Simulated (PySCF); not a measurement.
# C3H10SSi2: runs on many settings

Which settings matter for C3H10SSi2 (`CS[SiH2]/C=C\[SiH3]`)?

The runs use PySCF 2.14.0, with density-fitted response routines of our own; the level of theory stands in each step. All values are computed, except where a source is named. Atoms are numbered from 0 throughout.

### Step 1. The molecule as given

16 atoms, charge 0, multiplicity 1; geometry from: GFN2-xTB.

Bonds of the start (Å): C0–S1 1.82, S1–Si2 2.15, Si2–C3 1.88, C3–C4 1.33, C4–Si5 1.89, C0–H6 1.09, C0–H7 1.08, C0–H8 1.09, Si2–H9 1.46, Si2–H10 1.46, C3–H11 1.09, C4–H12 1.09, Si5–H13 1.46, Si5–H14 1.47, Si5–H15 1.46.

### Step 2. Shielding tensors: B97-D/aug-cc-pVDZ

The job: settings as JSON, then the geometry in Å.

```
{"job": {"kind": "nmr", "xc": "B97-D", "basis": "aug-cc-pVDZ", "pop": false, "scf": {"conv": 1e-11}}, "charge": 0, "multiplicity": 1}
C      2.187310    -0.731822    -0.577725
S      2.558694     0.809455     0.316516
Si     0.628931     1.209440     1.188292
C     -0.591567     1.393661    -0.228424
C     -1.519332     0.524625    -0.628624
Si    -1.961006    -1.127897     0.164578
H      1.347659    -0.573709    -1.247989
H      3.075376    -0.989058    -1.145005
H      1.960555    -1.519000     0.134670
H      0.306154     0.098584     2.079536
H      0.839242     2.472374     1.880438
H     -0.470775     2.313415    -0.798372
H     -2.110495     0.790285    -1.501251
H     -3.064960    -1.702647    -0.607982
H     -0.815479    -2.042738     0.125685
H     -2.377907    -0.916023     1.552341
```

Method: GIAO B97-D/aug-cc-pVDZ NMR shielding, non-relativistic, gas phase.

Launch:

```
> OMP_NUM_THREADS=1 python probes_run.py task.json out
```

One launch serves the whole session: the jobs run in the order shown.

What it wrote:

```text
final grid: 122944 points
cycle   1  E = -1097.3337289437  dE =  2.245e-01  |g| = 4.837e-01  |ddm| = 1.310e+01
cycle   2  E = -1097.2476771805  dE =  8.605e-02  |g| = 7.211e-01  |ddm| = 4.334e+00
cycle   3  E = -1097.4020043062  dE = -1.543e-01  |g| = 8.720e-02  |ddm| = 2.230e+00
cycle   4  E = -1097.4045667512  dE = -2.562e-03  |g| = 3.187e-02  |ddm| = 3.400e-01
cycle   5  E = -1097.4048884568  dE = -3.217e-04  |g| = 1.172e-02  |ddm| = 1.077e-01
cycle   6  E = -1097.4049344169  dE = -4.596e-05  |g| = 2.629e-03  |ddm| = 3.365e-02
cycle   7  E = -1097.4049361626  dE = -1.746e-06  |g| = 1.231e-03  |ddm| = 8.462e-03
cycle   8  E = -1097.4049365280  dE = -3.653e-07  |g| = 4.825e-04  |ddm| = 3.149e-03
cycle   9  E = -1097.4049365996  dE = -7.160e-08  |g| = 8.769e-05  |ddm| = 1.238e-03
cycle  10  E = -1097.4049366021  dE = -2.560e-09  |g| = 2.799e-05  |ddm| = 3.260e-04
cycle  11  E = -1097.4049366024  dE = -2.340e-10  |g| = 9.011e-06  |ddm| = 8.252e-05
cycle  12  E = -1097.4049366024  dE = -2.638e-11  |g| = 2.891e-06  |ddm| = 2.930e-05
cycle  13  E = -1097.4049366024  dE = -1.137e-12  |g| = 6.738e-07  |ddm| = 1.089e-05
converged SCF energy = -1097.4049366024

GIAO shielding tensors (ppm)
atom      isotropic    diamagn.    paramagn.     s11        s22        s33       span
  0 C      176.273     200.364     -24.091    164.714    168.190    195.914     31.201
  1 S      700.415    1051.333    -350.919    627.076    652.311    821.858    194.782
  2 Si     442.166     889.146    -446.980    402.323    455.862    468.313     65.990
  3 C       52.613     201.698    -149.085    -43.610     33.194    168.255    211.866
  4 C       58.733     201.454    -142.721    -39.306     36.765    178.740    218.046
  5 Si     482.981     890.716    -407.735    460.930    475.685    512.328     51.398
  6 H       29.750      27.011       2.740     25.045     28.706     35.500     10.455
  7 H       29.812      35.375      -5.563     24.353     27.534     37.550     13.197
  8 H       29.813      29.234       0.579     25.614     26.807     37.016     11.402
  9 H       26.574      30.499      -3.925     22.691     25.867     31.163      8.472
 10 H       27.004      26.415       0.589     23.583     24.883     32.546      8.963
 11 H       24.674      38.762     -14.088     22.260     25.064     26.697      4.437
 12 H       24.510      38.293     -13.783     22.847     24.001     26.683      3.836
 13 H       27.899      29.115      -1.216     24.915     25.765     33.018      8.104
 14 H       27.705      32.631      -4.926     23.846     28.392     30.877      7.030
 15 H       27.606      30.172      -2.566     24.402     26.601     31.815      7.414
```

Run time: 80 s. Hardware: 1 thread of Intel Xeon Platinum 8488C, shared host; peak memory 0.8 GiB.

The references, computed at this level on geometries of the same kind, shield at (ppm): ¹H TMS 32.01, ¹³C TMS 193.0, ²⁹Si TMS 404.6. Their shielding less the atom's gives the shift. The references are single molecules in the gas phase. Atoms listed in one row are averaged.

```tsv
atoms	environment	σ (ppm)	δ (ppm)
C3	alkene CH	52.6	140.4
C4	alkene CH	58.7	134.3
C0	methyl carbon bonded to S	176.3	16.7
H12	hydrogen on an alkene CH	24.51	7.50
H11	hydrogen on an alkene CH	24.67	7.34
H9, H10	hydrogen on a silicon bonded to C, S	26.79	5.23
H13, H14, H15	hydrogen on a silicon bonded to C	27.74	4.28
H6, H7, H8	hydrogen on a methyl carbon bonded to S	29.79	2.22
S1	sulfur bonded to C, Si	700	–
Si2	silicon bonded to C, S, 2 H	442.2	-37.6
Si5	silicon bonded to C, 3 H	483.0	-78.4
```

The fields below are evaluated on a grid from the run's orbitals.

Frontier orbitals at B97-D/aug-cc-pVDZ, with the share of their density that lies nearest to each atom:

```tsv
orbital	energy (eV)	lies on
HOMO	-5.52	S1 77 %
LUMO	-2.05	C3, C4 about 27 % each; H12 8 %; S1 6 %
```

ELF in a plane through or near 5 of the atoms.

Ten even steps from ' ' (0.00) to '@' (1.00):
```
                                                        
                                                        
                  ..==++--                              
                --@@@@@@@@++                            
                ==@@@@@@@@##..                          
                ..%%@@@@@@**..                          
          ....    --**::..::--::..                      
      ..--++**++++**..%%**..==--..                      
      --**%%@@####%%**  ..::--..    ......              
      --##@@@@##**##++----::..  ..--==**++--            
      ..==**####**--..          ::..::..==--..          
          ......--++++::    ..**##..**==::**++--..      
              ::%%@@@@@@..  ##@@@@@@::..**%%%%**::      
              ..%%@@@@@@    %%@@@@@@%%::==##%%++..      
                --%%%%==    **@@@@@@++..  ..::          
                  ..::      ..##%%++..                  
                                                        
                                                        
                                                        
                                                        
```
The map spans 11.8 Å across and 10.8 Å up, centred on the molecule. Atoms in the plane (x, y in Å): Si2 (-0.8, 1.4), Si5 (2.1, -0.8), H8 (-1.7, -1.7), H10 (-1.2, 2.8), H14 (1.1, -1.8).

On the surface of density 0.002 e/bohr³ the electrostatic potential runs from -0.92 V near S1 to 1.06 V near H13.

### Step 3. Indirect couplings: PBE0/6-311G**

Same as in step 2 but for these lines:

```diff
@@ -1,2 +1,2 @@
-{"job": {"kind": "nmr", "xc": "B97-D", "basis": "aug-cc-pVDZ", "pop": false, "scf": {"conv": 1e-11}}, "charge": 0, "multiplicity": 1}
+{"job": {"kind": "j", "xc": "PBE0", "basis": "6-311G**", "scf": {"guess": "atom"}}, "charge": 0, "multiplicity": 1}
 C      2.187310    -0.731822    -0.577725
```

Method: PBE0/6-311G** indirect spin-spin coupling, non-relativistic, gas phase.

What it wrote:

```text
final grid: 122944 points
cycle   1  E = -1096.7677562109  dE =  1.191e+00  |g| = 9.662e-01  |ddm| = 3.253e+00
cycle   2  E = -1096.6254984334  dE =  1.423e-01  |g| = 1.156e+00  |ddm| = 1.850e+00
cycle   3  E = -1097.0104659836  dE = -3.850e-01  |g| = 1.127e-01  |ddm| = 1.282e+00
cycle   4  E = -1097.0139640331  dE = -3.498e-03  |g| = 4.227e-02  |ddm| = 1.961e-01
cycle   5  E = -1097.0143970438  dE = -4.330e-04  |g| = 1.185e-02  |ddm| = 5.770e-02
cycle   6  E = -1097.0144320783  dE = -3.503e-05  |g| = 3.564e-03  |ddm| = 1.463e-02
cycle   7  E = -1097.0144348771  dE = -2.799e-06  |g| = 1.450e-03  |ddm| = 3.342e-03
cycle   8  E = -1097.0144354160  dE = -5.389e-07  |g| = 2.437e-04  |ddm| = 1.421e-03
cycle   9  E = -1097.0144354335  dE = -1.747e-08  |g| = 7.899e-05  |ddm| = 3.694e-04
cycle  10  E = -1097.0144354353  dE = -1.784e-09  |g| = 1.716e-05  |ddm| = 9.738e-05
cycle  11  E = -1097.0144354354  dE = -7.003e-11  |g| = 6.768e-06  |ddm| = 2.182e-05
converged SCF energy = -1097.0144354354

Indirect spin-spin couplings (Hz)
  i      j    bonds     total        FC       PSO       DSO        SD
  0 C    1 S    1    -14.971   -16.980     1.976     0.033         -
  0 C    2 Si   2      1.666     1.416     0.203    -0.004     0.051
  0 C    3 C    3      0.717     0.733    -0.049     0.033         -
  0 C    5 Si   5     -0.185    -0.188     0.010    -0.015     0.008
  0 C    6 H    1    130.756   129.263     0.680     0.814         -
  0 C    7 H    1    131.487   130.002     0.754     0.730         -
  0 C    8 H    1    129.904   128.369     0.756     0.780         -
  0 C    9 H    3      1.471     1.433    -0.023     0.061         -
  0 C   10 H    3      5.335     5.599     0.166    -0.430         -
  0 C   14 H    6      0.592     0.458    -0.175     0.309         -
  1 S    2 Si   1     24.099    22.576     3.405    -0.017    -1.865
  1 S    3 C    2      0.207     0.358    -0.153     0.002         -
  1 S    4 C    3      0.069     0.083    -0.005    -0.009         -
  1 S    6 H    2      0.779     0.322     0.493    -0.036         -
  1 S    7 H    2      6.295     5.828     0.507    -0.040         -
  1 S    8 H    2      0.849     0.526     0.365    -0.042         -
  1 S    9 H    2      1.456     1.529    -0.028    -0.045         -
  1 S   10 H    2      9.267     9.371    -0.075    -0.030         -
  1 S   11 H    3     -0.000     0.012    -0.002    -0.010         -
  1 S   14 H    5      0.184     0.082     0.096     0.006         -
  2 Si   3 C    1    -61.143   -61.992     2.157    -0.115    -1.194
  2 Si   4 C    2     -3.304    -2.772    -0.364     0.005    -0.172
  2 Si   5 Si   3     10.996    11.061    -0.030     0.010    -0.044
  2 Si   6 H    3     -2.991    -3.082     0.115    -0.092     0.069
  2 Si   7 H    3    -10.440   -10.546    -0.169     0.293    -0.018
  2 Si   8 H    3     -1.622    -1.715     0.084    -0.050     0.059
  2 Si   9 H    1   -190.893  -191.359     0.879    -0.358    -0.055
  2 Si  10 H    1   -197.504  -197.956     0.835    -0.317    -0.067
  2 Si  11 H    2     -7.876    -8.183     0.237     0.074    -0.003
  2 Si  12 H    3    -22.185   -22.169    -0.264     0.252    -0.004
  2 Si  13 H    4     -1.419    -1.518    -0.106     0.199     0.006
  2 Si  14 H    4      1.389     1.379     0.047    -0.084     0.047
  2 Si  15 H    4      0.984     0.984     0.045    -0.088     0.043
  3 C    4 C    1     62.359    72.041    -9.883     0.201         -
  3 C    5 Si   2     -2.172    -1.826    -0.242     0.015    -0.119
  3 C    6 H    4      0.522     0.264    -0.182     0.440         -
  3 C    7 H    4     -0.154    -0.127     0.147    -0.174         -
  3 C    8 H    4      0.203     0.207     0.018    -0.023         -
  3 C    9 H    2     10.187    10.451    -0.105    -0.158         -
  3 C   10 H    2      5.414     5.634    -0.077    -0.143         -
  3 C   11 H    1    135.336   134.466    -0.043     0.914         -
  3 C   12 H    2     -7.127    -5.158    -1.625    -0.344         -
  3 C   13 H    3      6.330     6.494     0.193    -0.357         -
  3 C   14 H    3      1.530     1.639    -0.046    -0.063         -
  3 C   15 H    3      1.517     1.624    -0.055    -0.052         -
  4 C    5 Si   1    -58.512   -58.096     1.165    -0.088    -1.493
  4 C    6 H    5      0.602     0.409    -0.197     0.391         -
  4 C    9 H    3     -0.020     0.083    -0.124     0.021         -
  4 C   10 H    3      5.074     5.230     0.169    -0.326         -
  4 C   11 H    2     -6.983    -5.033    -1.599    -0.351         -
  4 C   12 H    1    133.793   132.934     0.001     0.858         -
  4 C   13 H    2      3.855     4.054    -0.068    -0.132         -
  4 C   14 H    2      1.462     1.603     0.008    -0.149         -
  4 C   15 H    2      1.470     1.613     0.012    -0.154         -
  5 Si   6 H    6     -0.274    -0.279     0.119    -0.157     0.043
  5 Si   7 H    6     -0.302    -0.321    -0.087     0.104     0.003
  5 Si   8 H    6     -0.353    -0.320     0.074    -0.108     0.000
  5 Si  11 H    3    -18.399   -18.411    -0.250     0.277    -0.016
  5 Si  12 H    2     -8.205    -8.418     0.087     0.158    -0.032
  5 Si  13 H    1   -173.318  -173.683     0.515    -0.171     0.021
  5 Si  14 H    1   -173.868  -174.238     0.557    -0.211     0.024
  5 Si  15 H    1   -177.292  -177.685     0.576    -0.194     0.011
  6 H    7 H    2    -12.409   -12.535     2.504    -2.378         -
  6 H    8 H    2     -9.335    -9.543     2.420    -2.212         -
  6 H   10 H    4     -1.076    -0.280     0.665    -1.460         -
  6 H   11 H    5      0.193    -0.024    -0.254     0.471         -
  6 H   12 H    6      0.255     0.061    -0.212     0.406         -
  6 H   13 H    7     -0.155     0.012    -0.049    -0.118         -
  6 H   14 H    7      0.806     0.122    -1.100     1.784         -
  6 H   15 H    7     -0.163     0.105     0.160    -0.427         -
  7 H    8 H    2    -12.187   -12.295     2.570    -2.462         -
  7 H    9 H    4     -0.717    -0.416     0.815    -1.116         -
  7 H   10 H    4      1.801     2.496     0.927    -1.622         -
  7 H   11 H    5     -0.194     0.004     0.583    -0.781         -
  7 H   14 H    7      0.375     0.201     0.291    -0.117         -
  7 H   15 H    7     -0.255     0.002     0.554    -0.810         -
  8 H    9 H    4      0.819     0.303    -0.849     1.365         -
  8 H   10 H    4     -1.146    -0.368     0.672    -1.450         -
  8 H   11 H    5     -0.274    -0.020     0.742    -0.996         -
  8 H   14 H    7      0.821     0.016    -1.328     2.133         -
  9 H   10 H    2      5.629     6.833     0.899    -2.103         -
  9 H   11 H    3      7.132     8.008     1.329    -2.206         -
  9 H   12 H    4     -0.878    -0.547     0.963    -1.293         -
  9 H   13 H    5      0.287     0.819     0.468    -1.000         -
  9 H   14 H    5      1.483     0.864    -0.698     1.316         -
  9 H   15 H    5      1.172     0.391    -0.854     1.635         -
 10 H   11 H    3      0.561     0.517     0.066    -0.022         -
 10 H   12 H    4      0.284     0.652     0.857    -1.225         -
 10 H   13 H    5     -0.327     0.201     0.571    -1.100         -
 10 H   14 H    5     -0.361     0.170     0.503    -1.034         -
 10 H   15 H    5      0.650     0.858     0.191    -0.399         -
 11 H   12 H    3     16.391    16.591    -0.185    -0.016         -
 11 H   13 H    4      0.801     1.155     0.853    -1.207         -
 11 H   14 H    4     -2.377    -2.062     0.884    -1.199         -
 11 H   15 H    4     -2.300    -2.000     0.879    -1.180         -
 12 H   13 H    3      2.486     2.328    -0.123     0.282         -
 12 H   14 H    3      2.980     3.607     1.014    -1.642         -
 12 H   15 H    3      3.223     3.866     1.057    -1.700         -
 13 H   14 H    2      0.145     1.277     0.876    -2.009         -
 13 H   15 H    2      0.416     1.604     0.941    -2.129         -
 14 H   15 H    2     -0.603     0.500     0.859    -1.962         -
```

Wall time 62 s (1 thread of Intel Xeon Platinum 8488C, shared host); peak memory 0.9 GiB.

This basis has no tight s functions, so the Fermi-contact terms are rough.

A choice of the couplings up to four bonds, sorted by the number of bonds, with means over like pairs; isotopes 13C, 1H, 33S, 29Si:

```tsv
pair	bonds	J (Hz)	Fermi contact (Hz)	dihedral (°)
Si2–H9	1	-194.2	-194.7	–
Si5–H13	1	-174.8	-175.2	–
C3–H11	1	135.3	134.5	–
C4–H12	1	133.8	132.9	–
C0–H6	1	130.7	129.2	–
C3–C4	1	62.4	72.0	–
Si2–C3	1	-61.1	-62.0	–
C4–Si5	1	-58.5	-58.1	–
S1–Si2	1	24.1	22.6	–
H6–H7	2	-11.3	-11.5	–
Si5–H12	2	-8.2	-8.4	–
Si2–H11	2	-7.9	-8.2	–
C3–H9	2	7.8	8.0	–
C3–H12	2	-7.1	-5.2	–
C4–H11	2	-7.0	-5.0	–
H9–H10	2	5.6	6.8	–
S1–H9	2	5.4	5.5	–
Si2–C4	2	-3.3	-2.8	–
Si2–H12	3	-22.2	-22.2	-177
Si5–H11	3	-18.4	-18.4	-179
H11–H12	3	16.4	16.6	0
Si2–Si5	3	11.0	11.1	4
Si2–H6	3	-5.0	-5.1	–
H9–H11	3	3.8	4.3	–
C0–H9	3	3.4	3.5	–
C3–H13	3	3.1	3.3	–
H12–H13	3	2.9	3.3	–
H11–H13	4	-1.3	-1.0	–
```

The spin-dipole term was solved for some atoms only; pairs without it lack that part.

The response was solved for the nuclei of C, H, Si alone, so couplings that need other nuclei can be missing.

Quadrupole couplings from the field gradients of the same density:

```tsv
atom	isotope	eQq/h (MHz)	η
S1	33S	35.7	0.83
```

Shifts (B97-D/aug-cc-pVDZ, unscaled) and these couplings together give the proton spectrum at 300 MHz below.

¹H NMR δ 7.50 (m, 1H), 7.34 (m, 1H), 5.23 (m, 2H), 4.28 (dd, J = 2.9, 1.3 Hz, 3H), 2.22 (s, 3H).

(Part 1 of 3 ends here.)
